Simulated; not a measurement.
# ZnBiH3: the cost of one run

Method: DFT PBE, scalar-relativistic, plane waves, PAW.

1 further run of the same task is left out (it didn't finish). Runs told in other sessions of the task aren't counted.

### Step 1. The system as given

Symmetry: R-3c, No. 167, trigonal system. Conventional cell: a = 5.111 Å, b = 5.111 Å, c = 17.727 Å, α = 90.00°, β = 90.00°, γ = 120.00°. Around Zn (site symmetry -3) lie 6 H at 2.42 Å. Around Bi (site symmetry 32) lie 3 H at 1.34 Å. H (site symmetry 2) is surrounded by 1 Bi at 1.34 Å.

Coordinates:

```cif
data_structure
_symmetry_space_group_name_H-M 'P 1'
_symmetry_Int_Tables_number 1
_cell_length_a 6.6047
_cell_length_b 6.6047
_cell_length_c 6.6047
_cell_angle_alpha 45.527
_cell_angle_beta 45.527
_cell_angle_gamma 45.527
_cell_volume 133.68
loop_
_atom_site_label
_atom_site_type_symbol
_atom_site_fract_x
_atom_site_fract_y
_atom_site_fract_z
_atom_site_occupancy
Zn1 Zn 0.00000 0.00000 0.00000 1
Zn2 Zn 0.50000 0.50000 0.50000 1
Bi1 Bi 0.25000 0.25000 0.25000 1
Bi2 Bi 0.75000 0.75000 0.75000 1
H1 H 0.51200 0.98800 0.25000 1
H2 H 0.25000 0.51200 0.98800 1
H3 H 0.98800 0.25000 0.51200 1
H4 H 0.48800 0.01200 0.75000 1
H5 H 0.75000 0.48800 0.01200 1
H6 H 0.01200 0.75000 0.48800 1
```

This is candidate A: calcite type (R-3c, No. 167).

(A quick probe on a coarse mesh, which set the mesh and smearing, is not shown.)

### Step 3. Rough relaxation on the coarse mesh (candidate A)

The input, input.yaml:

```yaml
crystal:
  lattice:
    - [2.5555525301, 1.4754489412, 5.9088342739]
    - [-2.5555525301, 1.4754489412, 5.9088342739]
    - [0.0, -2.9508978824, 5.9088342739]
  atoms:
    - { symbol: Zn, position: [0.0, 0.0, 0.0] }
    - { symbol: Zn, position: [0.5, 0.5, 0.5] }
    - { symbol: Bi, position: [0.25, 0.25, 0.25] }
    - { symbol: Bi, position: [0.75, 0.75, 0.75] }
    - { symbol: H, position: [0.512, 0.988, 0.25] }
    - { symbol: H, position: [0.25, 0.512, 0.988] }
    - { symbol: H, position: [0.988, 0.25, 0.512] }
    - { symbol: H, position: [0.488, 0.012, 0.75] }
    - { symbol: H, position: [0.75, 0.488, 0.012] }
    - { symbol: H, position: [0.012, 0.75, 0.488] }
basis:
  ecutwfc: 420
kpoints:
  mp_grid: { grid: [6, 6, 6] }
hamiltonian:
  xc: pbe
scf:
  occupations: { method: gaussian, width: 0.1 }
  lower_state_search: "off"
output:
  forces: true
  stress: true
  eigenvalues: true
relax:
  adjacent_minimum: "off"
  f_tol: 0.04
  max_steps: 70
  cell: { stress_tol: 0.4 }
```

Started as:

```sh
> dft run input.yaml --threads 1 --pin off --max-ram 2560MiB --backend cpu --events-out ev --progress --plain --runs-dir out
```

Q: Estimate wall time and peak memory on 1 thread of Arm Neoverse V1, shared host.

About 4.2 min, with a peak of 0.5 GiB.
